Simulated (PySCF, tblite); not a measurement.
# C₅H₉AsO₂: infrared bands, NMR shifts, spin-spin couplings, electronic excitations and core binding energies in gas and solvents

Aim: compute the infrared bands, NMR shifts, spin-spin couplings, electronic excitations and core binding energies of C₅H₉AsO₂ (`O=C(O)[C@@H]1CCC[AsH]1`), and see what a dielectric continuum does where one was used.

Programs: tblite 0.8.0 and PySCF 2.14.0, with density-fitted response routines of our own. Each step states its level of theory. These are calculated values for one molecule, in the gas phase or a continuum, unless marked as measured. Atoms are numbered from 0 throughout.

**1. The molecule as given**

17 atoms, charge 0, multiplicity 1; geometry from: force field or distance geometry start.

Bonds of the start (Å): O0–C1 1.28, C1–O2 1.38, C1–C3 1.50, C3–C4 1.53, C4–C5 1.53, C5–C6 1.52, C6–As7 1.97, As7–C3 1.97, O2–H8 1.01, C3–H9 1.13, C4–H10 1.11, C4–H11 1.12, C5–H12 1.10, C5–H13 1.11, C6–H14 1.11, C6–H15 1.12, As7–H16 1.56.

**2. Optimising the geometry with GFN2-xTB**

What the job is given:

```
{"job": {"kind": "relax", "xc": "GFN2-xTB", "basis": "xTB"}, "charge": 0, "multiplicity": 1}
O      3.161500    -0.489300     0.624900
C      2.123200    -0.085700    -0.000800
O      2.219900     0.213900    -1.342900
C      0.817000     0.029200     0.719600
C     -0.171900    -1.049600     0.269200
C     -1.588500    -0.548000     0.532900
C     -1.694000     0.875600    -0.001700
As     0.003800     1.792000     0.412000
H      3.093700     0.133400    -1.843700
H      0.976700    -0.085700     1.827900
H      0.007200    -2.006100     0.796800
H     -0.069500    -1.235400    -0.829500
H     -2.337300    -1.204700     0.055300
H     -1.766900    -0.548800     1.629200
H     -1.835500     0.859900    -1.098100
H     -2.551900     1.406600     0.482000
H     -0.394500     1.954800     1.916500
```

Launch:

```bash
$ OMP_NUM_THREADS=1 python probes_run.py task.json out
```

One launch serves the whole session: the jobs run in the order shown.

Standard output:

```text
step      E/eV     max force
  0    -701.65875    5.103
  1    -701.83518    5.500
  2    -702.01855    1.114
  3    -702.07391    0.883
  4    -702.17176    0.491
  5    -702.18539    0.401
  6    -702.20457    0.336
  7    -702.20985    0.285
  8    -702.21877    0.210
  9    -702.22402    0.192
 10    -702.22906    0.182
 11    -702.23286    0.149
 12    -702.23777    0.190
 13    -702.24340    0.207
 14    -702.24874    0.164
 15    -702.25277    0.162
 16    -702.25584    0.138
 17    -702.25816    0.133
 18    -702.25997    0.107
 19    -702.26127    0.096
 20    -702.26212    0.076
 21    -702.26270    0.061
 22    -702.26313    0.045
 23    -702.26348    0.049
 24    -702.26382    0.052
 25    -702.26418    0.068
 26    -702.26451    0.065
 27    -702.26478    0.045
 28    -702.26500    0.038
 29    -702.26521    0.051
 30    -702.26545    0.052
 31    -702.26573    0.048
 32    -702.26603    0.048
 33    -702.26635    0.053
 34    -702.26670    0.058
 35    -702.26703    0.057
 36    -702.26732    0.049
 37    -702.26756    0.045
 38    -702.26781    0.047
 39    -702.26809    0.049
 40    -702.26832    0.041
 41    -702.26846    0.031
 42    -702.26854    0.026
 43    -702.26861    0.025
 44    -702.26871    0.032
 45    -702.26883    0.036
 46    -702.26894    0.027
 47    -702.26906    0.028
 48    -702.26921    0.031
 49    -702.26940    0.048
 50    -702.26962    0.054
 51    -702.26980    0.036
 52    -702.26995    0.035
 53    -702.27011    0.040
 54    -702.27035    0.058
 55    -702.27067    0.072
 56    -702.27098    0.055
 57    -702.27121    0.032
 58    -702.27139    0.035
 59    -702.27158    0.035
 60    -702.27180    0.040
 61    -702.27199    0.029
 62    -702.27214    0.027
 63    -702.27225    0.024
 64    -702.27234    0.025
 65    -702.27241    0.024
 66    -702.27246    0.019
 67    -702.27249    0.013
 68    -702.27251    0.012
 69    -702.27254    0.017
 70    -702.27257    0.015
 71    -702.27259    0.011
 72    -702.27260    0.007
```

Relaxation path: (not every step is listed)

| step | energy from step 0 (eV) | largest force (eV/Å) |
| --- | --- | --- |
| 0 | 0.0000 | 5.1027 |
| 1 | -0.1764 | 5.4997 |
| 2 | -0.3598 | 1.1136 |
| 3 | -0.4152 | 0.8833 |
| 4 | -0.5130 | 0.4910 |
| 5 | -0.5266 | 0.4010 |
| 6 | -0.5458 | 0.3359 |
| 7 | -0.5511 | 0.2853 |
| 8 | -0.5600 | 0.2098 |
| 13 | -0.5846 | 0.2068 |
| 18 | -0.6012 | 0.1066 |
| 23 | -0.6047 | 0.0490 |
| 28 | -0.6062 | 0.0381 |
| 33 | -0.6076 | 0.0528 |
| 38 | -0.6091 | 0.0473 |
| 43 | -0.6099 | 0.0249 |
| 48 | -0.6105 | 0.0308 |
| 53 | -0.6114 | 0.0398 |
| 58 | -0.6126 | 0.0349 |
| 63 | -0.6135 | 0.0236 |
| 67 | -0.6137 | 0.0132 |
| 68 | -0.6138 | 0.0122 |
| 69 | -0.6138 | 0.0170 |
| 70 | -0.6138 | 0.0152 |
| 71 | -0.6138 | 0.0106 |
| 72 | -0.6138 | 0.0071 |

Distances of close pairs at the start and the end, largest changes first:

| bond | before (Å) | after (Å) | change (Å) |
| --- | --- | --- | --- |
| O0–C1 | 1.278 | 1.203 | -0.075 |
| C3–As7 | 1.966 | 2.021 | +0.056 |
| As7–H16 | 1.565 | 1.516 | -0.049 |
| O2–H8 | 1.010 | 0.969 | -0.042 |
| C3–H9 | 1.126 | 1.092 | -0.033 |
| C6–H15 | 1.119 | 1.091 | -0.027 |
| C1–O2 | 1.379 | 1.352 | -0.027 |
| C4–H11 | 1.119 | 1.092 | -0.027 |

The final coordinates are the input of the step that follows.

**3. Vibrational analysis with GFN2-xTB**

What the job is given:

```
{"job": {"kind": "ir", "xc": "GFN2-xTB", "basis": "xTB"}, "charge": 0, "multiplicity": 1}
O      3.230107    -0.249300     0.482683
C      2.123300    -0.091145     0.039532
O      1.913223     0.180838    -1.267709
C      0.851215    -0.079437     0.804483
C     -0.182959    -1.081936     0.282550
C     -1.574127    -0.518708     0.543461
C     -1.605254     0.872819    -0.072622
As     0.074240     1.762963     0.507463
H      2.758944     0.205136    -1.739542
H      1.073801    -0.245993     1.860814
H     -0.048090    -2.054469     0.760351
H     -0.051022    -1.205762    -0.794688
H     -2.343235    -1.167414     0.117832
H     -1.742287    -0.450947     1.622262
H     -1.601463     0.802476    -1.164018
H     -2.487980     1.442150     0.223894
H     -0.395412     1.890761     1.943017
```

Standard output:

```text
mode    cm-1     km/mol
  1      37.3      1.41
  2      59.5      0.14
  3     134.0      0.16
  4     222.2      0.01
  5     289.5      1.02
  6     307.8      5.98
  7     400.5     30.65
  8     469.1      6.93
  9     553.6     35.92
 10     566.6     66.44
 11     581.1     64.74
 12     628.6     35.68
 13     680.4     12.29
 14     707.1     29.73
 15     752.7    105.89
 16     824.5     23.46
 17     898.0     21.46
 18     899.5      1.17
 19     949.7      8.56
 20     989.1     38.14
 21    1021.7      3.77
 22    1070.9      3.44
 23    1084.2     76.58
 24    1109.2    116.95
 25    1141.1      2.85
 26    1165.5     49.09
 27    1222.0     11.22
 28    1227.4    112.21
 29    1243.6     15.82
 30    1264.6     14.32
 31    1317.7      0.51
 32    1333.5      1.71
 33    1447.3      0.48
 34    1476.5      2.28
 35    1487.7      1.08
 36    1782.9    597.44
 37    1852.1    743.70
 38    2936.7     17.58
 39    2948.0     25.25
 40    2950.9     37.69
 41    2961.9     24.28
 42    2968.6     60.67
 43    2974.0     75.80
 44    2980.9     46.45
 45    3465.6     36.13
```

Which atoms move in the most intense modes:

| cm⁻¹ | km/mol | atoms |
| --- | --- | --- |
| 567 | 66.4 | C6 27 %, H8 15 %, H14 12 % |
| 753 | 105.9 | H16 52 %, C1 30 % |
| 1084 | 76.6 | C5 15 %, H9 13 %, C4 11 % |
| 1109 | 117.0 | H8 24 %, C3 19 %, C4 13 %, O2 12 % |
| 1227 | 112.2 | C1 45 %, H8 20 %, H9 14 % |
| 1783 | 597.4 | C1 63 %, O0 35 % |
| 1852 | 743.7 | H16 99 % |
| 2974 | 75.8 | H10 41 %, H11 34 % |

**4. Relaxing the molecule at PBE0-D3(BJ)/def2-SVP**

What the job is given:

```
{"job": {"xc": "PBE0", "basis": "def2-SVP", "d3": "d3bj", "grid": 1, "shake": 0.01, "kind": "geom"}, "charge": 0, "multiplicity": 1}
O      3.250520    -0.274860     0.486860
C      2.117620    -0.095670     0.037380
O      1.893020     0.178520    -1.276360
C      0.884440    -0.077180     0.800960
C     -0.185770    -1.088620     0.272000
C     -1.578040    -0.513890     0.541080
C     -1.595680     0.870820    -0.072380
As     0.089700     1.768410     0.502410
H      2.757120     0.210540    -1.720190
H      1.071100    -0.248430     1.870840
H     -0.056950    -2.057390     0.769180
H     -0.045220    -1.204850    -0.787990
H     -2.371520    -1.157200     0.108240
H     -1.758970    -0.448180     1.629270
H     -1.605910     0.791710    -1.163760
H     -2.488510     1.456210     0.231370
H     -0.393470     1.901880     1.940960
```

Standard output:

```text
step   0  E = -2581.11615303  max force = 0.061019
step   1  E = -2581.12174177  max force = 0.010718
step   2  E = -2581.12195650  max force = 0.006285
step   3  E = -2581.12202912  max force = 0.004422
step   4  E = -2581.12225482  max force = 0.001821
step   5  E = -2581.12229273  max force = 0.000932
step   6  E = -2581.12232864  max force = 0.000968
step   7  E = -2581.12238472  max force = 0.000934
step   8  E = -2581.12240241  max force = 0.000493
step   9  E = -2581.12241305  max force = 0.000262
optimisation converged
```

Wall time 2.3 min (1 thread of Arm Neoverse V2, shared host); peak memory 0.75 GiB.

Relaxation path:

| step | energy from step 0 (eV) | largest force component (eV/Å) |
| --- | --- | --- |
| 0 | 0.0000 | 3.1377 |
| 1 | -0.1521 | 0.5511 |
| 2 | -0.1579 | 0.3232 |
| 3 | -0.1599 | 0.2274 |
| 4 | -0.1660 | 0.0936 |
| 5 | -0.1671 | 0.0479 |
| 6 | -0.1680 | 0.0498 |
| 7 | -0.1696 | 0.0480 |
| 8 | -0.1701 | 0.0254 |
| 9 | -0.1703 | 0.0135 |

Close pairs (by a distance rule), those that changed most:

| bond | before (Å) | after (Å) | change (Å) |
| --- | --- | --- | --- |
| C1–C3 | 1.451 | 1.497 | +0.046 |
| C3–C4 | 1.565 | 1.532 | -0.032 |
| O0–C1 | 1.232 | 1.204 | -0.028 |
| C4–H11 | 1.076 | 1.101 | +0.026 |
| C1–O2 | 1.361 | 1.345 | -0.016 |
| C6–As7 | 1.994 | 1.981 | -0.013 |
| C6–H15 | 1.110 | 1.100 | -0.010 |
| C5–C6 | 1.515 | 1.522 | +0.008 |

The final coordinates are the input of the step that follows.

| at the end point | value |
| --- | --- |
| point group (found at 0.08 Å tolerance) | C1 |
| rotational constants (GHz, main isotopes) | 2.180, 1.134, 0.886 |
| dipole moment (D) | 2.58 |

**5. Nuclear shieldings: PBE0/pcSseg-1**

What the job is given:

```
{"job": {"kind": "nmr", "xc": "PBE0", "basis": "pcSseg-1"}, "charge": 0, "multiplicity": 1}
O      3.235360     0.144434     0.590297
C      2.172375     0.000842     0.043881
O      2.066683    -0.134271    -1.289931
C      0.843178    -0.008644     0.731394
C     -0.164951    -1.047311     0.228894
C     -1.580845    -0.565399     0.520331
C     -1.705497     0.852980    -0.018425
As    -0.042668     1.802393     0.488673
H      2.968650    -0.074097    -1.639355
H      1.050143    -0.117261     1.803198
H      0.034413    -2.029828     0.687122
H     -0.039353    -1.168916    -0.858530
H     -2.327778    -1.239906     0.068498
H     -1.763327    -0.569128     1.608812
H     -1.757335     0.856529    -1.118843
H     -2.583399     1.396838     0.359764
H     -0.421323     1.913056     1.964959
```

Level: GIAO PBE0/pcSseg-1 NMR shielding, non-relativistic, gas phase.

Standard output:

```text
coarse grid: 65840 points
cycle   1  E = -2581.1811709434  dE =  3.462e-01  |g| = 1.148e+00  |ddm| = 3.848e+00
cycle   2  E = -2580.8656152955  dE =  3.156e-01  |g| = 1.679e+00  |ddm| = 1.817e+00
cycle   3  E = -2581.3337556592  dE = -4.681e-01  |g| = 3.828e-01  |ddm| = 1.395e+00
cycle   4  E = -2581.3574247223  dE = -2.367e-02  |g| = 1.297e-01  |ddm| = 3.210e-01
cycle   5  E = -2581.3603088768  dE = -2.884e-03  |g| = 2.628e-02  |ddm| = 9.890e-02
cycle   6  E = -2581.3604225767  dE = -1.137e-04  |g| = 6.894e-03  |ddm| = 2.268e-02
cycle   7  E = -2581.3604312594  dE = -8.683e-06  |g| = 2.206e-03  |ddm| = 8.534e-03
final grid: 139880 points
cycle   8  E = -2581.3604721438  dE =  1.700e-06  |g| = 3.491e-03  |ddm| = 6.108e-03
cycle   9  E = -2581.3604667253  dE =  5.419e-06  |g| = 6.010e-03  |ddm| = 8.740e-03
cycle  10  E = -2581.3604751283  dE = -8.403e-06  |g| = 7.048e-04  |ddm| = 5.342e-03
cycle  11  E = -2581.3604752253  dE = -9.701e-08  |g| = 8.116e-05  |ddm| = 5.453e-04
cycle  12  E = -2581.3604752264  dE = -1.062e-09  |g| = 1.890e-05  |ddm| = 7.121e-05
cycle  13  E = -2581.3604752264  dE = -4.457e-11  |g| = 4.275e-06  |ddm| = 1.215e-05
converged SCF energy = -2581.3604752264

GIAO shielding tensors (ppm)
atom      isotropic    diamagn.    paramagn.     s11        s22        s33       span
  0 O     -108.381     398.307    -506.688   -347.506   -220.115    242.477    589.983
  1 C        6.047     247.491    -241.444   -100.015     39.754     78.402    178.417
  2 O      127.406     391.025    -263.619    -20.026    151.694    250.550    270.576
  3 C      143.216     247.719    -104.502    119.876    140.258    169.515     49.640
  4 C      148.440     245.843     -97.403    120.146    161.288    163.885     43.738
  5 C      147.138     246.688     -99.549    117.571    155.481    168.363     50.791
  6 C      156.961     248.413     -91.451    130.257    162.192    178.435     48.178
  7 As    1394.881    2872.553   -1477.672   1067.229   1525.716   1591.698    524.469
  8 H       25.875      29.106      -3.231     20.057     22.867     34.701     14.644
  9 H       28.396      31.493      -3.098     24.619     25.606     34.962     10.343
 10 H       29.035      29.451      -0.416     23.630     27.174     36.302     12.672
 11 H       29.508      29.883      -0.375     24.273     28.752     35.497     11.224
 12 H       28.990      28.603       0.387     23.265     26.266     37.439     14.175
 13 H       29.767      30.144      -0.377     25.404     27.018     36.879     11.475
 14 H       29.795      29.395       0.401     24.524     27.221     37.642     13.118
 15 H       29.422      28.734       0.688     24.018     26.418     37.828     13.810
 16 H       27.514      29.680      -2.166     21.111     23.240     38.193     17.082
```

It took 29 s on 1 thread of Arm Neoverse V2, shared host; peak memory 1.1 GiB.

The references, computed at this level on geometries of the same kind, shield at (ppm): ¹H TMS 31.27, ¹³C TMS 184.4, ¹⁷O H2O 334.6, ⁷⁵As AsH3 1910. Their shielding less the atom's gives the shift. The references are single molecules in the gas phase, so shifts against H2O, NH3, PH3, H3PO4 or CFCl3 are not on the usual liquid scales and can be off by tens of ppm. Shifts against hydride references such as AlH4− lie on their own scale.

| atoms | environment | σ (ppm) | δ (ppm) |
| --- | --- | --- | --- |
| C1 | carboxylic acid carbon | 6.0 | 178.4 |
| C3 | sp3 CH bonded to As, α to a carbonyl | 143.2 | 41.2 |
| C5 | sp3 CH2 in a ring | 147.1 | 37.3 |
| C4 | sp3 CH2 in a ring | 148.4 | 36.0 |
| C6 | sp3 CH2 bonded to As | 157.0 | 27.4 |
| H8 | hydrogen on an acid hydroxyl oxygen | 25.88 | 5.39 |
| H16 | hydrogen on an arsenic bonded to 2 C, in a 5-membered ring | 27.51 | 3.75 |
| H9 | hydrogen on an sp3 CH bonded to As, α to a carbonyl | 28.40 | 2.87 |
| H12 | hydrogen on an sp3 CH2 in a ring | 28.99 | 2.28 |
| H10 | hydrogen on an sp3 CH2 in a ring | 29.04 | 2.23 |
| H15 | hydrogen on an sp3 CH2 bonded to As | 29.42 | 1.85 |
| H11 | hydrogen on an sp3 CH2 in a ring | 29.51 | 1.76 |
| H13 | hydrogen on an sp3 CH2 in a ring | 29.77 | 1.50 |
| H14 | hydrogen on an sp3 CH2 bonded to As | 29.80 | 1.47 |
| O0 | carbonyl oxygen | -108.4 | 442.9 |
| O2 | acid hydroxyl oxygen | 127.4 | 207.2 |
| As7 | arsenic bonded to 2 C, H, in a 5-membered ring | 1395 | 516 |

The run also stored atomic charges by several schemes (e):

| atoms | Mulliken | IAO | Hirshfeld | ESP fit |
| --- | --- | --- | --- | --- |
| O0 | -0.41 | -0.47 | -0.28 | -0.50 |
| C1 | 0.51 | 0.53 | 0.20 | 0.44 |
| O2 | -0.37 | -0.49 | -0.17 | -0.58 |
| C3 | -0.47 | -0.33 | -0.08 | 0.30 |
| C4 | -0.15 | -0.25 | -0.07 | -0.07 |
| C5 | -0.21 | -0.25 | -0.07 | -0.16 |
| C6 | -0.37 | -0.43 | -0.12 | -0.09 |
| As7 | 0.17 | 0.35 | 0.18 | -0.18 |

Mayer bond orders: O0–C1 1.97, C1–O2 1.13, C1–C3 0.95, C3–C4 0.95, C4–C5 1.04, C5–C6 1.00, C6–As7 1.01, As7–C3 0.92.

Ring of atoms C3, C4, C5, C6, As7: NICS(0) -6.8, NICS(1) -4.4, NICS(1)zz -3.5 ppm (means of both faces).

(Part 1 of 3 ends here.)
